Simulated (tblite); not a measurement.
**CdNH3S (SMILES [NH2][Cd][SH]): GFN2-xTB**

What is the electronic atomisation energy of CdNH3S at GFN2-xTB? Input form: a Python script.

The calculation is run with tblite 0.8.0.

16 further runs of the same task are left out: 16 set aside as unsound or not needed.

**1. The structure to begin with**

CdNH3S: 6 atoms, total charge 0, spin state singlet. As SMILES, `[NH2][Cd][SH]`. The shape was relaxed beforehand at GFN2-xTB.

Bond lengths: N1–Cd2 2.051 Å, Cd2–S3 2.400 Å, N1–H4 1.018 Å, N1–H5 1.022 Å, S3–H6 1.326 Å. Angles: N1–Cd2–S3 129.4°, Cd2–N1–H4 114.6°, Cd2–N1–H5 108.2°, Cd2–S3–H6 98.5°, H4–N1–H5 105.1°.

**2. Vibrational wavenumbers at GFN2-xTB**

input.xyz

```xyz
6

N     -1.066310    -0.251877    -1.233003
Cd     0.188531    -0.431979     0.379723
S      1.108526     1.276159     1.793056
H     -1.524051    -1.117780    -1.511887
H     -0.507427     0.027213    -2.042174
H      1.800741     0.498265     2.614285
```

script.py

```python
# GFN2-xTB harmonic vibrations
import json
import numpy as np
from tblite.interface import Calculator
from tblite.interface import symbols_to_numbers
from ase.data import atomic_masses

symbols = list(map(str, np.loadtxt("input.xyz", skiprows=2, usecols=0, dtype=str, ndmin=1)))
numbers = np.array(symbols_to_numbers(symbols))
positions = np.loadtxt("input.xyz", skiprows=2, usecols=(1, 2, 3), ndmin=2) / 0.52917721

xtb = Calculator("GFN2-xTB", numbers, positions, charge=0, uhf=0)
xtb.set("verbosity", 0)
xtb.set("accuracy", 0.01)
res = xtb.singlepoint()
h = 0.005  # bohr
n = positions.size
H, D = np.zeros((n, n)), np.zeros((n, 3))
for a in range(n):
    g, d = [], []
    for sign in (1, -1):
        x = positions.ravel().copy()
        x[a] += sign * h
        xtb.update(x.reshape(-1, 3))
        y = xtb.singlepoint()
        g.append(y.get('gradient').ravel())
        d.append(y.get('dipole'))
    H[a], D[a] = (g[0] - g[1]) / (2 * h), (d[0] - d[1]) / (2 * h)
mass = np.repeat(atomic_masses[numbers], 3)
H = (H + H.T) / 2 / np.sqrt(np.outer(mass, mass))
# project out translations and rotations
com = positions - atomic_masses[numbers] @ positions / atomic_masses[numbers].sum()
T = [np.tile(v, len(numbers)) for v in np.eye(3)] + [np.cross(com, v).ravel() for v in np.eye(3)]
U, sv, _ = np.linalg.svd((np.array(T) * np.sqrt(mass)).T)
Q = U[:, (sv > 1e-3 * sv.max()).sum():]
w, V = np.linalg.eigh(Q.T @ H @ Q)
freq = np.sign(w) * np.sqrt(np.abs(w)) * 5140.487
inten = (((Q @ V).T / np.sqrt(mass)) @ D) ** 2
inten = inten.sum(axis=1) * 974.88
print(f"E = {res.get('energy'):.8f} Eh, max gradient {np.abs(res.get('gradient')).max():.2e} Eh/bohr")
print("mode   frequency/cm^-1   IR/(km/mol)")
for i, (v, s) in enumerate(zip(freq, inten), 1):
    print(f"{i:4d} {v:14.2f} {s:14.3f}")
zpe = freq[freq > 0].sum() / 2 / 219474.63
print(f"imaginary modes: {(freq < -10).sum()}, zero-point energy {zpe:.6f} Eh = {zpe * 27.211386:.4f} eV")
out = {k: np.asarray(res.get(k)).tolist() for k in ("energy", "gradient", "charges", "dipole", "orbital-energies", "orbital-occupations")}
out.update(symbols=symbols, positions=(positions * 0.529177210903).tolist(), frequencies=freq.tolist(), intensities=inten.tolist(), zpe=zpe)
json.dump(out, open("results.json", "w"))
```

Started as:

```
$ python script.py
```

Log:

```text
E = -8.24846475 Eh, max gradient 2.61e-05 Eh/bohr
mode   frequency/cm^-1   IR/(km/mol)
   1          38.75         12.899
   2          94.19         40.141
   3         119.04         33.237
   4         257.26         13.519
   5         374.36         45.485
   6         517.73         40.612
   7         629.70         45.101
   8         659.77        151.496
   9        1518.48         23.618
  10        2446.47        107.213
  11        3287.42          8.643
  12        3350.49         20.447
imaginary modes: 0, zero-point energy 0.030285 Eh = 0.8241 eV
```

Run time: 0.33 s. Hardware: 1 thread of Intel Xeon at 2.70GHz, shared host.

**3. The Cd atom: a single-point energy at GFN2-xTB**

job.py

```python
import json
import numpy as np
from tblite.interface import Calculator

symbols = ["Cd"]
numbers = np.array([48])
positions = np.array([
    [0.000000, 0.000000, 0.000000],
]) / 0.5291772

calc = Calculator("GFN2-xTB", numbers, positions, charge=0, uhf=0)
calc.set("verbosity", 0)
calc.set("accuracy", 0.1)
res = calc.singlepoint()

print(f"total energy: {res.get('energy') * 2625.4996:.8f} kJ/mol")
eps = np.atleast_2d(res.get("orbital-energies")) * 27.211386
occ = np.atleast_2d(res.get("orbital-occupations"))
filled = occ.sum(axis=0) if eps.shape[0] == 1 else occ[0]
homo = np.nonzero(filled > 0.5)[0].max()
print("  MO   occupation   energy/eV")
for i in range(max(0, homo - 4), min(eps.shape[1], homo + 5)):
    print(f"{i + 1:4d} {filled[i]:10.4f} {eps[0, i]:12.4f}")
mu = res.get("dipole") * 2.541746
print(f"dipole: {np.linalg.norm(mu):.4f} D, components " + " ".join(f"{c:.4f}" for c in mu))
q = res.get("charges")
print("Charges:", " ".join(f"{s}{i + 1}={c:+.4f}" for i, (s, c) in enumerate(zip(symbols, q))))
out = {k: np.asarray(res.get(k)).tolist() for k in ("energy", "gradient", "charges", "dipole", "orbital-energies", "orbital-occupations")}
out.update(symbols=symbols, positions=(positions * 0.529177210903).tolist())
json.dump(out, open("results.json", "w"))
```

Run the same way, it converges to -0.53304 Eh (log not shown).

**4. The H atom: a single-point energy at GFN2-xTB**

job.py

```python
"""GFN2-xTB single point"""
import json
import numpy as np
from tblite.interface import Calculator
from tblite.interface import symbols_to_numbers

geometry = """
H      0.000000     0.000000     0.000000
"""
lines = [l.split() for l in geometry.strip().splitlines()]
symbols = [l[0] for l in lines]
numbers = np.array(symbols_to_numbers(symbols))
positions = np.array([l[1:4] for l in lines], float) / 0.5291772

calculator = Calculator("GFN2-xTB", numbers, positions, charge=0, uhf=1)
calculator.set("accuracy", 0.1)
calculator.add("spin-polarization", 1.0)
wfn = calculator.singlepoint()

print(f"Total energy: {wfn.get('energy') * 27.211386:.8f} eV")
eps = np.atleast_2d(wfn.get("orbital-energies")) * 27.211386
occ = np.atleast_2d(wfn.get("orbital-occupations"))
filled = occ.sum(axis=0) if eps.shape[0] == 1 else occ[0]
homo = np.nonzero(filled > 0.5)[0].max()
print(f"HOMO {eps[0, homo]:.4f} eV")
if homo + 1 < eps.shape[1]:
    print(f"LUMO {eps[0, homo + 1]:.4f} eV, gap {eps[0, homo + 1] - eps[0, homo]:.4f} eV")
mu = wfn.get("dipole") * 2.541746
print(f"|mu|: {np.linalg.norm(mu):.4f} D, components " + " ".join(f"{c:.4f}" for c in mu))
q = wfn.get("charges")
print("Charges:", " ".join(f"{s}{i + 1}={c:+.4f}" for i, (s, c) in enumerate(zip(symbols, q))))
out = {k: np.asarray(wfn.get(k)).tolist() for k in ("energy", "gradient", "charges", "dipole", "orbital-energies", "orbital-occupations")}
out.update(symbols=symbols, positions=(positions * 0.529177210903).tolist())
json.dump(out, open("results.json", "w"))
```

Run the same way, it converges to -0.42930 Eh (log not shown).

**5. The N atom: a single-point energy at GFN2-xTB**

script.py

```python
import json
import numpy as np
from tblite.interface import Calculator
from tblite.interface import symbols_to_numbers

geometry = """
N      0.000000     0.000000     0.000000
"""
lines = [l.split() for l in geometry.strip().splitlines()]
symbols = [l[0] for l in lines]
numbers = np.array(symbols_to_numbers(symbols))
positions = np.array([l[1:4] for l in lines], float) / 0.52917721

xtb = Calculator("GFN2-xTB", numbers, positions, charge=0, uhf=3)
xtb.set("verbosity", 0)
xtb.set("accuracy", 0.1)
xtb.add("spin-polarization", 1.0)
res = xtb.singlepoint()

print(f"E(total): {res.get('energy'):.8f} Eh")
eps = np.atleast_2d(res.get("orbital-energies")) * 27.211386
occ = np.atleast_2d(res.get("orbital-occupations"))
filled = occ.sum(axis=0) if eps.shape[0] == 1 else occ[0]
homo = np.nonzero(filled > 0.5)[0].max()
print("  MO   occupation   energy/eV")
for i in range(max(0, homo - 4), min(eps.shape[1], homo + 5)):
    print(f"{i + 1:4d} {filled[i]:10.4f} {eps[0, i]:12.4f}")
mu = res.get("dipole") * 2.541746
print(f"Dipole moment: {np.linalg.norm(mu):.4f} D, components " + " ".join(f"{c:.4f}" for c in mu))
q = res.get("charges")
print("Charges:", " ".join(f"{s}{i + 1}={c:+.4f}" for i, (s, c) in enumerate(zip(symbols, q))))
out = {k: np.asarray(res.get(k)).tolist() for k in ("energy", "gradient", "charges", "dipole", "orbital-energies", "orbital-occupations")}
out.update(symbols=symbols, positions=(positions * 0.529177210903).tolist())
json.dump(out, open("results.json", "w"))
```

Run the same way, it converges to -2.72035 Eh (log not shown).

**6. The S atom: the energy at GFN2-xTB**

calc.py

```python
"""GFN2-xTB single point"""
import json
import numpy as np
from tblite.interface import Calculator

symbols = ["S"]
numbers = np.array([16])
positions = np.array([  # bohr
    [0.000000, 0.000000, 0.000000],
])

xtb = Calculator("GFN2-xTB", numbers, positions, charge=0, uhf=2)
xtb.set("verbosity", 0)
xtb.set("accuracy", 0.1)
xtb.add("spin-polarization", 1.0)
res = xtb.singlepoint()

print(f"Total energy: {res.get('energy') * 2625.4996:.8f} kJ/mol")
eps = np.atleast_2d(res.get("orbital-energies")) * 27.211386
occ = np.atleast_2d(res.get("orbital-occupations"))
filled = occ.sum(axis=0) if eps.shape[0] == 1 else occ[0]
homo = np.nonzero(filled > 0.5)[0].max()
print(f"HOMO {eps[0, homo]:.4f} eV")
if homo + 1 < eps.shape[1]:
    print(f"LUMO {eps[0, homo + 1]:.4f} eV, gap {eps[0, homo + 1] - eps[0, homo]:.4f} eV")
mu = res.get("dipole") * 2.541746
print(f"|mu|: {np.linalg.norm(mu):.4f} D, components " + " ".join(f"{c:.4f}" for c in mu))
q = res.get("charges")
print("Charges:", " ".join(f"{s}{i + 1}={c:+.4f}" for i, (s, c) in enumerate(zip(symbols, q))))
out = {k: np.asarray(res.get(k)).tolist() for k in ("energy", "gradient", "charges", "dipole", "orbital-energies", "orbital-occupations")}
out.update(symbols=symbols, positions=(positions * 0.529177210903).tolist())
json.dump(out, open("results.json", "w"))
```

Started as:

```
$ python calc.py
```

Log:

```text
Total energy: -8342.41174226 kJ/mol
HOMO -12.2212 eV
LUMO -1.0829 eV, gap 11.1384 eV
|mu|: 0.0000 D, components 0.0000 0.0000 0.0000
Charges: S1=-0.0000
```

Run time: 0.16 s. Hardware: 1 thread of Intel Xeon at 2.70GHz, shared host.

**7. What came out**

Level: GFN2-xTB.

| quantity | value |
| --- | --- |
| molecule: total energy | -8.24846 Eh |
| molecule: dipole moment | 5.01 D |
| molecule: HOMO energy | -10.08 eV |
| molecule: LUMO energy | -7.27 eV |
| molecule: HOMO–LUMO gap | 2.81 eV |
| molecule: largest force on an atom | 0.002 eV/Å |
| molecule: lowest harmonic wavenumber | 39 cm⁻¹ |
| molecule: highest harmonic wavenumber | 3350 cm⁻¹ |
| molecule: zero-point energy | 79.5 kJ/mol |
| Cd atom: total energy | -0.53304 Eh |
| Cd atom: dipole moment | 0.00 D |
| Cd atom: HOMO energy | -7.25 eV |
| Cd atom: LUMO energy | -0.74 eV |
| Cd atom: HOMO–LUMO gap | 6.51 eV |
| Cd atom: largest force on an atom | 0.000 eV/Å |
| H atom: total energy | -0.42930 Eh |
| H atom: dipole moment | 0.00 D |
| H atom: HOMO energy (as the program lists it) | -12.66 eV |
| H atom: largest force on an atom | 0.000 eV/Å |
| N atom: total energy | -2.72035 Eh |
| N atom: dipole moment | 0.00 D |
| N atom: HOMO energy (as the program lists it) | -14.75 eV |
| N atom: largest force on an atom | 0.000 eV/Å |
| S atom: total energy | -3.17746 Eh |
| S atom: dipole moment | 0.00 D |
| S atom: HOMO energy (as the program lists it) | -12.22 eV |
| electronic atomisation energy | 14.415 eV |

**Reading.** Taking the molecule apart into free atoms costs 14.41 eV (1391 kJ/mol), before zero-point energy and without spin-orbit coupling. Tight-binding and semi-empirical models aren't fitted to free atoms, so this value can be far from the true one. All 12 modes (molecule) are real, so the shape is a minimum at this level.
